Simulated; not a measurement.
# HfSn3O8: further runs on a relaxed guess

This session takes a relaxed cell of HfSn3O8 and sets out to compute bands, density of states and charges, tighten the relaxation and compute its phonons.

Computed with an electronic-structure code (DFT PBE, scalar-relativistic, plane waves, PAW, unless a step's input says otherwise).

1 further run of the same task is left out (set aside as unsound or not needed). Runs told in other sessions of the task aren't counted.

## (1) Starting point

It takes space group Cm (No. 8, monoclinic). Conventional cell: a = 11.326 Å, b = 4.021 Å, c = 8.045 Å, α = 90.00°, β = 110.93°, γ = 90.00°. Around Hf (site symmetry m) lie 6 O at 2.07 to 2.15 Å. Around Sn (site symmetry m) lie 6 O at 2.07 to 2.13 Å. Sn (site symmetry m) is surrounded by 6 O at 2.07 to 2.11 Å. Around Sn (site symmetry m) lie 6 O at 2.08 to 2.12 Å. Around O (site symmetry m) lie 2 Hf at 2.08 Å and 1 Sn at 2.11 Å. Around O (site symmetry m) lie 1 Hf at 2.07 Å and 2 Sn at 2.08 to 2.13 Å. O (site symmetry m) is surrounded by 1 Hf at 2.08 Å and 2 Sn at 2.09 to 2.11 Å. O (site symmetry m) is surrounded by 3 Sn at 2.08 to 2.12 Å. Only part of the 12 independent sites is listed.

Structure file:

```
Hf Sn O
1.0
     5.66322   -2.01068    0.00000
     5.66322    2.01068    0.00000
    -2.87429    0.00000    7.51450
Hf Sn O
1 3 8
Direct
  0.12013 0.12013 0.06151
  0.37628 0.37628 0.43828
  0.37028 0.37028 0.93759
  0.12660 0.12660 0.56251
  0.56959 0.56959 0.03615
  0.17487 0.17487 0.33616
  0.17124 0.17124 0.83793
  0.57691 0.57691 0.53760
  0.32578 0.32578 0.66325
  0.91839 0.91839 0.96193
  0.92608 0.92608 0.46354
  0.32309 0.32309 0.16356
```

It is the end of an earlier relaxation with the same method, from a generated guess; it needn't be the stable form of this composition. At a tolerance of 0.02 Å it has space group Cm (No. 8); it has 14.26 Å³/atom, an uncorrected energy of -2.02 eV/atom over the elements.

## (2) Static run: bands, density of states and charges

File input.yaml:

```yaml
crystal:
  lattice:
    - [5.6632234, -2.0106792, 0.0]
    - [5.6632234, 2.0106792, 0.0]
    - [-2.8742927, 0.0, 7.5144981]
  atoms:
    - { symbol: Hf, position: [0.120128, 0.120128, 0.061508] }
    - { symbol: Sn, position: [0.376281, 0.376281, 0.438281] }
    - { symbol: Sn, position: [0.370278, 0.370278, 0.937589] }
    - { symbol: Sn, position: [0.126601, 0.126601, 0.562513] }
    - { symbol: O, position: [0.569592, 0.569592, 0.036148] }
    - { symbol: O, position: [0.174867, 0.174867, 0.33616] }
    - { symbol: O, position: [0.171243, 0.171243, 0.837927] }
    - { symbol: O, position: [0.57691, 0.57691, 0.537598] }
    - { symbol: O, position: [0.325777, 0.325777, 0.663246] }
    - { symbol: O, position: [0.918395, 0.918395, 0.961934] }
    - { symbol: O, position: [0.926082, 0.926082, 0.463539] }
    - { symbol: O, position: [0.323092, 0.323092, 0.163558] }
basis:
  ecutwfc: 420
kpoints:
  mp_grid: { grid: [8, 8, 4] }
  band_path:
    path:
      - [[0.0, 0.0, 0.0], [-0.28612424, 0.28612424, 0.0]]
      - [[-0.71387576, -0.28612424, 0.0], [-0.5, -0.5, 0.0], [0.0, 0.0, 0.0], [-0.5, -0.5, 0.5], [-0.73204442, -0.26795558, 0.5]]
      - [[-0.26795558, 0.26795558, 0.5], [0.0, 0.0, 0.5], [0.0, 0.0, 0.0]]
      - [[-0.5, 0.0, 0.5], [0.0, 0.0, 0.0], [-0.5, 0.0, 0.0]]
    npoints: 10
hamiltonian:
  xc: pbe
scf:
  occupations: { method: gaussian, width: 0.02 }
  n_extra_bands: 30
output:
  forces: true
  stress: true
  eigenvalues: true
  populations: true
  dos: { projected: true, de: 0.02, nscf_kmesh: { grid: [12, 12, 6] } }
  bader: false
  write_density: true
  write_potential: true
  elf: true
  volumetric_format: npy
```

The run is started by

```
$ dft run input.yaml --threads 4 --pin off --max-ram 8192MiB --backend cpu --events-out ev --progress --plain --runs-dir out
```

Output:

```text
Warning: RAYON_NUM_THREADS=4 ignored (pool sized by the plan → 4); use --threads N
scf.n_extra_bands = 30 over 58 filled bands (N_el = 116.0): the run solves 88 bands
Engine: dft, x86_64-unknown-linux-gnu
Pseudopotentials: kind: paw
Pseudopotential: Hf, paw, valence charge 26, recommended cutoff 420 eV (normal), Hf.paw
Pseudopotential: Sn, paw, valence charge 14, recommended cutoff 420 eV (normal), Sn.paw
Pseudopotential: O, paw, valence charge 6, recommended cutoff 420 eV (normal), O.paw
Functional definition: PBE
  parameter kappa = 0.804
  parameter beta = 0.06672455060314922
  exchange = pbe_x(kappa = kappa, mu = beta*pi^2/3)
  correlation = pbe_c(beta = beta)
Crystal: 12 atoms, lattice volume = 171.134 Å³
Basis set: ecut = 420 eV, 3333 PW (Γ), exchange–correlation on 90×90×108 points (8 copies of the dense FFT grid, shifted against one another)
Bands: 88, of which v1, the nominal top of the filled ones, is band 58 counted from 1 (57 counted from 0)
Symmetry: 2 space group operations
Space group: Cm (ITA 8), of the structure as read, at distance tolerance 5.6e-5 Å
k-points: 78 of 256 (time reversal used)
Non-local potential: Hf, projectors of the file, l = 0: 3, l = 1: 2, l = 2: 2, l = 3: 3
Non-local potential: Sn, projectors of the file, l = 0: 2, l = 1: 2, l = 2: 2, l = 3: 2
Non-local potential: O, projectors of the file, l = 0: 2, l = 1: 2, l = 2: 1
PAW form: soft (Blöchl's): semilocal exchange-correlation on the pseudo side does not see the compensation charge
PAW one-centre angular grid: Hf, 590 points (default); XC on 64 Gauss nodes
PAW one-centre angular grid: Sn, 590 points (default); XC on 64 Gauss nodes
PAW one-centre angular grid: O, 110 points (default); XC on 64 Gauss nodes
Initial density: superposition of atomic densities (neutral atoms: chi_scale 0, normalization atom), corrected by the library's trained network
Initial wavefunctions: pseudopotential atomic-orbital guess
Functional: x = pbe(κ = 0.804, μ = 0.2195149727645171), c = pbe(β = 0.06672455060314922)
SCF iter   1: F=—  HF=-38338.035043 eV  |F-HF|=—  |Δ(HF+E_count)|=         —  Δρ=2.39e-3  dr2=9.02e-3  ethr=1.77e-3  ⟨swp⟩=5.7  Hψ=28861  notcnv=0  defer=568
preconditioner: auto → Resta (q_TF=auto, 2.557 Å⁻¹)  ε∞=2.9  [insulator: Δε(μ)=2.110 eV  Ē_g=21.938 eV  σ=0.020 eV  W_gap=1.00  n_scr=56 (ndim 8)  ℏωp=30.3 eV  f_vac=0.166  D(μ)=0.00/eV (n_scr^D=0)  ε∞_Penn≈2.9]
SCF iter   2: F=—  HF=-38338.039294 eV  |F-HF|=—  |Δ(HF+E_count)|=   4.25e-3  Δρ=1.33e-3  dr2=1.69e-3  ethr=7.78e-6  ⟨swp⟩=2.2  Hψ=12483  notcnv=0  defer=1904
SCF iter   3: F=—  HF=-38338.040079 eV  |F-HF|=—  |Δ(HF+E_count)|=   7.85e-4  Δρ=6.14e-4  dr2=5.60e-4  ethr=1.45e-6  ⟨swp⟩=2.0  Hψ=8335  notcnv=0  defer=1904
SCF iter   4: F=—  HF=-38338.040263 eV  |F-HF|=—  |Δ(HF+E_count)|=   1.84e-4  Δρ=1.41e-4  dr2=2.85e-5  ethr=4.83e-7  ⟨swp⟩=2.0  Hψ=6821  notcnv=0  defer=1904
SCF iter   5: F=—  HF=-38338.040396 eV  |F-HF|=—  |Δ(HF+E_count)|=   1.33e-4  Δρ=7.49e-5  dr2=8.33e-6  ethr=2.46e-8  ⟨swp⟩=2.0  Hψ=9484  notcnv=0  defer=1904
SCF iter   6: F=—  HF=-38338.040398 eV  |F-HF|=—  |Δ(HF+E_count)|=   2.39e-6  Δρ=2.97e-5  dr2=1.39e-6  ethr=7.18e-9  ⟨swp⟩=2.0  Hψ=9393  notcnv=0  defer=1904
SCF iter   7: F=—  HF=-38338.040399 eV  |F-HF|=—  |Δ(HF+E_count)|=   5.87e-7  Δρ=9.22e-6  dr2=1.70e-7  ethr=1.20e-9  ⟨swp⟩=2.0  Hψ=7658  notcnv=0  defer=1904
SCF iter   8: F=-38338.040399 eV  HF=-38338.040399 eV  |F-HF|=2.08e-8  |Δ(HF+E_count)|=   2.74e-7  Δρ=6.40e-6  dr2=7.01e-8  ethr=8.62e-11  ⟨swp⟩=18.3  Hψ=55207  notcnv=0
SCF 1 converged in 8 iterations: F = -38338.040399 eV  dr2 = 7.01e-8
NSCF: frozen V_eff on 94 k-points
NSCF: frozen V_eff on 242 k-points
SCF converged after 8 iterations
Free energy (F): -38338.040399 eV
Harris-Foulkes:  -38338.040399 eV  (|F-HF|=2.08e-8)
Internal energy: -38338.040399 eV  (E = F + TS)
E sigma→0 (E₀):  -38338.040399 eV
Fermi energy:    8.316576 eV
--- Per-component energies (eV) ---
  E_band       = -546.756805
  E_kinetic    = 2386.570718
  E_local      = -13442.918404  (includes V_loc(G=0)·N_el)
  E_nonlocal   = -946.141331
  E_hartree    = 6365.860032
  E_xc         = -2026.429271
  E_vxc        = -1295.366450  (∫ρ·V_xc dr)
  E_paw        = -20635.887312  (= ΣΔE_a)
  E_vpaw       = 19.354677  (= ΣTr[D̂ρ^β])
  E_aug_tail   = 0.019548  (compensation charges beyond the density's cutoff)
  E_ewald      = -10039.114379
  E_smearing   = -0.000000  (= −TS)
  E_closure    = 0.000000  (closes the sum)
  Σ components = -38338.040399   (vs F -38338.040399, Δ=0.00e0)
--- Forces (eV/Å), atoms counted from 1 ---
  atom   1  Hf    -0.00232270    -0.00000000     0.00358326
  atom   2  Sn     0.00166706     0.00000000    -0.00577770
  atom   3  Sn     0.00273649     0.00000000    -0.00404742
  atom   4  Sn    -0.00232664    -0.00000000     0.00267419
  atom   5  O     -0.00307185    -0.00000000     0.00398943
  atom   6  O      0.00115167     0.00000000    -0.00273056
  atom   7  O      0.00119708    -0.00000000    -0.00205160
  atom   8  O     -0.00141114     0.00000000     0.00321310
  atom   9  O     -0.00172947    -0.00000000     0.00366121
  atom  10  O      0.00216863    -0.00000000    -0.00254034
  atom  11  O      0.00207344    -0.00000000    -0.00326623
  atom  12  O      0.00006311     0.00000000     0.00343265
  max |Σ_I F_I| component: 1.96e-4 eV/Å
--- Stress (GPa, compression-positive) ---
       -0.036454       0.000000       0.007956
        0.000000       0.019039      -0.000000
        0.007956      -0.000000       0.024125
  P = ⅓ Tr σ = 0.0022 GPa (0.022 kbar)
--- Band table (eV; the first three rows and the last of 78) ---
  k-point 0: bands = ["-52.6725", "-21.4916", "-21.4838", "-21.3988", "-13.0630", "-12.9888", "-12.8943", "-12.7629", "-12.5779", "-12.4976", "-12.4107", "-12.3589", "-12.3541", "-12.2845", "-12.2696", "-12.2534", "-12.2296", "-12.2193", "-12.1462", "-10.6759", "-9.6522", "-9.0906", "-8.9137", "-8.6864", "-8.1115", "-7.6949", "-7.5841", "-2.5409", "-2.5327", "-2.5319", "-2.5271", "-2.5222", "-2.5221", "-2.4932", "1.1544", "1.9459", "2.7444", "2.8721", "3.0972", "3.3188", "3.8946", "4.1068", "4.3720", "4.4633", "4.8505", "5.2723", "5.9036", "5.9043", "6.1307", "6.2143", "6.3974", "6.5408", "6.5928", "6.6839", "6.8403", "6.8530", "6.9926", "6.9988", "9.3674", "11.9700", "12.7263", "12.9928", "13.8533", "14.1474", "14.9615", "15.5664", "15.8485", "16.4847", "16.7972", "17.0733", "17.5935", "17.8795", "18.3023", "18.3820", "19.0209", "19.1170", "19.1620", "19.7167", "19.9507", "20.3036", "20.3529", "20.9483", "21.6307", "21.9383", "22.6363", "22.6999", "23.5371", "24.3072"]
  k-point 1: bands = ["-52.6725", "-21.4917", "-21.4839", "-21.3988", "-13.0635", "-12.9789", "-12.8682", "-12.7697", "-12.6152", "-12.4827", "-12.4107", "-12.3608", "-12.3547", "-12.2844", "-12.2696", "-12.2533", "-12.2360", "-12.2193", "-12.1464", "-10.5879", "-9.8668", "-9.1585", "-8.8459", "-8.5248", "-8.0400", "-7.7826", "-7.5916", "-2.5409", "-2.5319", "-2.5318", "-2.5270", "-2.5224", "-2.5222", "-2.4935", "1.1051", "2.0411", "2.5193", "2.7361", "3.1129", "3.6567", "4.0570", "4.1461", "4.3532", "4.4097", "4.8090", "5.2900", "5.8707", "5.9030", "6.1925", "6.2513", "6.2805", "6.3880", "6.5441", "6.7049", "6.7598", "6.8553", "6.9557", "6.9776", "9.8300", "11.7003", "12.4741", "12.9850", "14.0242", "14.1496", "15.1174", "15.6381", "15.9535", "16.4952", "16.7589", "17.1313", "17.7326", "18.0000", "18.3529", "18.3997", "18.6360", "18.8066", "18.9071", "19.4559", "20.0033", "20.3934", "20.7949", "21.2142", "21.6222", "21.7539", "22.6344", "22.7663", "23.6046", "23.8617"]
  k-point 2: bands = ["-52.6725", "-21.4918", "-21.4839", "-21.3988", "-13.0636", "-12.9699", "-12.8232", "-12.7887", "-12.6538", "-12.4724", "-12.4107", "-12.3626", "-12.3555", "-12.2844", "-12.2696", "-12.2532", "-12.2422", "-12.2193", "-12.1466", "-10.4337", "-10.1167", "-9.2030", "-8.8199", "-8.3399", "-7.9531", "-7.9062", "-7.6143", "-2.5409", "-2.5319", "-2.5308", "-2.5268", "-2.5228", "-2.5222", "-2.4938", "1.0883", "1.8643", "2.7283", "2.7820", "3.1284", "3.4855", "3.9429", "4.3345", "4.3450", "4.4497", "5.0626", "5.4265", "5.6693", "5.9020", "5.9191", "6.2768", "6.3290", "6.3342", "6.4517", "6.7368", "6.7442", "6.8895", "6.9044", "6.9348", "10.4304", "11.2984", "12.2173", "12.9772", "14.1518", "14.2039", "15.0785", "15.7651", "16.2063", "16.6367", "16.7203", "17.2144", "17.7237", "18.1868", "18.2050", "18.2629", "18.5079", "18.5394", "18.5498", "19.5765", "20.0751", "20.4739", "20.7404", "21.3667", "21.6158", "21.8540", "22.5773", "23.0749", "23.4300", "23.6601"]
  k-point 77: bands = ["-52.6725", "-21.4932", "-21.4840", "-21.3988", "-13.1441", "-13.0476", "-12.8386", "-12.7207", "-12.5697", "-12.4272", "-12.4257", "-12.4006", "-12.3016", "-12.2819", "-12.2611", "-12.2513", "-12.2462", "-12.2202", "-12.1467", "-10.0797", "-9.9666", "-9.4744", "-9.3615", "-8.3449", "-7.9879", "-7.8407", "-7.4291", "-2.5408", "-2.5324", "-2.5319", "-2.5261", "-2.5242", "-2.5225", "-2.4992", "1.6520", "1.9165", "2.5059", "2.5645", "3.2005", "3.4974", "3.8310", "4.3681", "4.5488", "4.6787", "4.8188", "5.0505", "5.6606", "5.7204", "5.9027", "6.1071", "6.4046", "6.4712", "6.5545", "6.6738", "6.7436", "6.8787", "6.9766", "6.9924", "10.8547", "11.6660", "12.2462", "12.9620", "13.9581", "14.1487", "14.2267", "14.9778", "15.5262", "16.0310", "16.9432", "17.4659", "18.1717", "18.3754", "18.5300", "18.6619", "18.7203", "18.9600", "19.0839", "19.8140", "20.2768", "20.5952", "20.6036", "20.7670", "21.1016", "21.7292", "22.8159", "23.3510", "23.3689", "23.9773"]
--- Löwdin populations: 12 sites ---
  site symbol       q [e]
     0     Hf     24.4886
     1     Sn     12.2654
     2     Sn     12.2672
     3     Sn     12.2661
     4      O      6.7180
     5      O      6.7570
     6      O      6.7607
     7      O      6.8060
     8      O      6.8057
     9      O      6.7780
    10      O      6.8039
    11      O      6.7806
  spilling = 0.004336 (of n_electrons = 116.000000)
```

It took 83 s on 4 threads of Intel Xeon 6975P-C (Granite Rapids), shared host; peak memory 2.3 GiB.

Site by site:

```
atom  Löwdin electrons
 Hf1             24.49
 Sn2             12.27
 Sn3             12.27
 Sn4             12.27
  O5              6.72
  O6              6.76
  O7              6.76
  O8              6.81
  O9              6.81
 O10              6.78
 O11              6.80
 O12              6.78
```

The Löwdin counts miss 0.50 of the 116 electrons, which the atomic orbitals do not span, so they are no charges.

bands.tsv at the labelled points (eV, zero at the valence-band top; the bands nearest the gap):

```
point  band 55  band 56  band 57  band 58  band 59  band 60  band 61  band 62
    Γ    -0.43    -0.41    -0.27    -0.27     2.10     4.70     5.46     5.73
    C    -0.46    -0.31    -0.12    -0.02     4.60     5.52     5.96     6.31
   C2    -0.46    -0.31    -0.12    -0.02     4.60     5.52     5.96     6.31
   Y2    -0.60    -0.40    -0.16    -0.15     3.90     4.21     5.17     5.73
    Γ    -0.43    -0.41    -0.27    -0.27     2.10     4.70     5.46     5.73
   M2    -0.52    -0.39    -0.29    -0.27     3.59     4.40     4.98     5.70
    D    -0.27    -0.20    -0.14    -0.10     5.08     5.35     5.54     6.47
   D2    -0.27    -0.20    -0.14    -0.10     5.08     5.35     5.54     6.47
    A    -0.52    -0.38    -0.36    -0.33     3.17     4.03     4.95     5.71
    Γ    -0.43    -0.41    -0.27    -0.27     2.10     4.70     5.46     5.73
   L2    -0.25    -0.22    -0.15    -0.09     5.12     5.32     5.54     6.50
    Γ    -0.43    -0.41    -0.27    -0.27     2.10     4.70     5.46     5.73
   V2    -0.51    -0.36    -0.09    -0.06     4.64     5.61     5.97     6.40
```

Highest filled and lowest empty level along the path:

```
distance (1/Å)  highest filled (eV)  lowest empty (eV)
          0.00                -0.27               2.10
          0.36                -0.16               3.24
          0.72                -0.01               4.60
          0.96                -0.04               4.52
          1.23                -0.18               4.19
          1.50                -0.16               3.92
          1.74                -0.17               3.41
          1.98                -0.24               2.45
          2.22                -0.27               2.14
          2.45                -0.27               2.88
          2.69                -0.28               3.56
          2.97                -0.22               3.85
          3.26                -0.12               4.85
          3.47                -0.10               5.08
          3.81                -0.06               4.62
          4.14                -0.19               3.35
          4.39                -0.32               3.02
          4.56                -0.28               2.42
          4.73                -0.27               2.10
          4.99                -0.09               4.55
          5.35                -0.20               2.80
          5.70                -0.27               2.18
          6.03                -0.13               3.50
          6.37                -0.04               4.59
```

States per cell in windows of 1 eV, from dos.tsv and pdos.tsv (zero at the valence-band top):

| from | to | total | Hf 5d | Sn 5s | Sn 5p | O 2p |
| --- | --- | --- | --- | --- | --- | --- |
| -7 | -6 | 2.41 | 0.04 | 0.81 | 0.05 | 1.35 |
| -6 | -5 | 2.13 | 0.05 | 0.55 | 0.10 | 1.27 |
| -5 | -4 | 3.37 | 0.17 | 0.11 | 0.55 | 2.42 |
| -4 | -3 | 6.00 | 0.29 | 0.11 | 0.72 | 4.54 |
| -3 | -2 | 7.62 | 0.49 | 0.11 | 0.69 | 6.00 |
| -2 | -1 | 9.81 | 0.46 | 0.04 | 0.34 | 8.63 |
| -1 | 0 | 15.86 | 0.18 | 0.02 | 0.10 | 15.22 |
| 0 | 1 | 0.01 | 0.00 | 0.00 | 0.00 | 0.01 |
| 1 | 2 | 0.00 | 0.00 | 0.00 | 0.00 | 0.00 |
| 2 | 3 | 0.17 | 0.00 | 0.08 | 0.01 | 0.04 |
| 3 | 4 | 0.76 | 0.03 | 0.33 | 0.05 | 0.22 |
| 4 | 5 | 2.24 | 0.26 | 0.92 | 0.12 | 0.65 |
| 5 | 6 | 3.51 | 1.27 | 0.99 | 0.15 | 0.88 |
| 6 | 7 | 4.27 | 2.63 | 0.24 | 0.32 | 0.78 |
| 7 | 8 | 3.57 | 0.75 | 0.22 | 1.36 | 0.54 |

A further 69 or so states lie below the table's range.

Axes a, b and c in the maps are those of this run's conventional cell (a, b, c = 11.326, 4.021, 8.045 Å).

Density in a lattice plane of the grid's cell (edges 11.33 and 8.05 Å, at 0.000 of the third edge), which holds Hf and Sn and O.

Ten even steps from '0' (0.01 e/Å³) to '9' (32.89 e/Å³):
```
000000002410000000000110
000021000000000000000000
000010000000000000000000
000000001000000000000000
000000011000000000000000
001420000000001000000000
001100000110011000000011
000000001410000000000010
000011000000000000000000
000010000000000000000000
000000001000000000000000
000110011000000000000000
004930000000001000000000
003300000110011000000011
```
Columns run along the first of these edges and rows up along the second, over one cell in 24 and 14 even steps from the bottom left corner. Atoms in the plane (fractional): Hf at (0.12, 0.06), Sn at (0.38, 0.44), Sn at (0.37, 0.94), Sn at (0.13, 0.56), O at (0.57, 0.04), O at (0.17, 0.34), O at (0.17, 0.84), O at (0.58, 0.54), O at (0.33, 0.66), O at (0.92, 0.96), O at (0.93, 0.46), O at (0.32, 0.16).

ELF in the same plane.

Ten even steps from '0' (0.00) to '9' (0.85):
```
512288520002798400028969
105958621121121000026997
027988214530000000001220
004531288971002210000000
112112775940179961000013
720002587321696971000489
821021012002788940004988
612378620002699500016969
104957721121131000015897
017988214540000000001220
002431398971002210000000
205982775940279851000013
549892687221796961000589
659940112012878940005979
```
Columns run along the first of these edges and rows up along the second, over one cell in 24 and 14 even steps from the bottom left corner. Atoms in the plane (fractional): Hf at (0.12, 0.06), Sn at (0.38, 0.44), Sn at (0.37, 0.94), Sn at (0.13, 0.56), O at (0.57, 0.04), O at (0.17, 0.34), O at (0.17, 0.84), O at (0.58, 0.54), O at (0.33, 0.66), O at (0.92, 0.96), O at (0.93, 0.46), O at (0.32, 0.16).

Both are smooth fields of the valence electrons: close to the nuclei they are not physical.

Maxima of ELF outside the ion cores: 0.86 beside O, off the lines to its neighbours, 0.6 Å from O; 0.84 in the shell around O, 0.6 Å from O.

## (3) Changing settings: hubbard.sites [{species: Hf, l: d, u_eff: 4.0}], hubbard.double_counting fll

input.yaml: that of step 2 with these lines changed.

```diff
@@ -22,24 +22,10 @@
   mp_grid: { grid: [8, 8, 4] }
-  band_path:
-    path:
-      - [[0.0, 0.0, 0.0], [-0.28612424, 0.28612424, 0.0]]
-      - [[-0.71387576, -0.28612424, 0.0], [-0.5, -0.5, 0.0], [0.0, 0.0, 0.0], [-0.5, -0.5, 0.5], [-0.73204442, -0.26795558, 0.5]]
-      - [[-0.26795558, 0.26795558, 0.5], [0.0, 0.0, 0.5], [0.0, 0.0, 0.0]]
-      - [[-0.5, 0.0, 0.5], [0.0, 0.0, 0.0], [-0.5, 0.0, 0.0]]
-    npoints: 10
 hamiltonian:
   xc: pbe
+  hubbard: { sites: [{ species: Hf, l: d, u_eff: 4.0 }], double_counting: fll }
 scf:
   occupations: { method: gaussian, width: 0.02 }
-  n_extra_bands: 30
 output:
   forces: true
+  eigenvalues: true
   stress: true
-  eigenvalues: true
-  populations: true
-  dos: { projected: true, de: 0.02, nscf_kmesh: { grid: [12, 12, 6] } }
-  bader: false
-  write_density: true
-  write_potential: true
-  elf: true
-  volumetric_format: npy
```

The run is started by

```
$ dft run input.yaml --threads 4 --pin off --max-ram 8192MiB --backend cpu --events-out ev --progress --plain --runs-dir out
```

Output, cut to the lines that bear on the results:

```text
Warning: RAYON_NUM_THREADS=4 ignored (pool sized by the plan → 4); use --threads N
Hf: projections on atomic orbitals take those of the free atom [Kr 4d10] 4f14 5s2 5p6 5d2 6s2, of charge +0.00 (hamiltonian.pseudopotentials.projection_atoms); the dataset's partial waves leave at most 4.9e-5 of an orbital's norm unspanned inside its sphere
[...]
  atom   5  O     -0.13149386    -0.00000000    -0.04390110
  atom   6  O     -0.03313356     0.00000000     0.33968733
  atom   7  O      0.19969522    -0.00000000    -0.27289960
  atom   8  O     -0.01502388     0.00000000    -0.00337189
[...]
--- Stress (GPa, compression-positive) ---
        0.969179       0.000000      -0.038522
        0.000000       1.203235       0.000000
       -0.038522       0.000000       1.127982
  P = ⅓ Tr σ = 1.1001 GPa (11.001 kbar)
--- Band table (eV; the first three rows and the last of 78) ---
[...]
Occupation matrices written to <dir>
```

It took 21 s on 4 threads of Intel Xeon 6975P-C (Granite Rapids), shared host; peak memory 1.5 GiB.

| run | ending | energy change | pressure (GPa) | gap (eV) | force (eV/Å) | cycles | time |
| --- | --- | --- | --- | --- | --- | --- | --- |
| step 2 | converged | 0 | 0.0 | 2.10 | 0.01 | 8 | 83 s |
| variant | converged | +266.0 meV/atom (Hubbard term changed: no physical gain or loss) | 1.1 | 2.07 | 0.34 | 13 | 21 s |

Changing the Hubbard U and double counting of the Hubbard term moves the energy by +266.0 meV/atom, and the pressure goes from 0.0 to 1.1 GPa, the gap on the mesh goes from 2.10 to 2.07 eV and the largest force goes from 0.01 to 0.34 eV/Å. The U term adds an energy of its own, so the shift says nothing about which run is better.

(Part 1 of 3 ends here.)
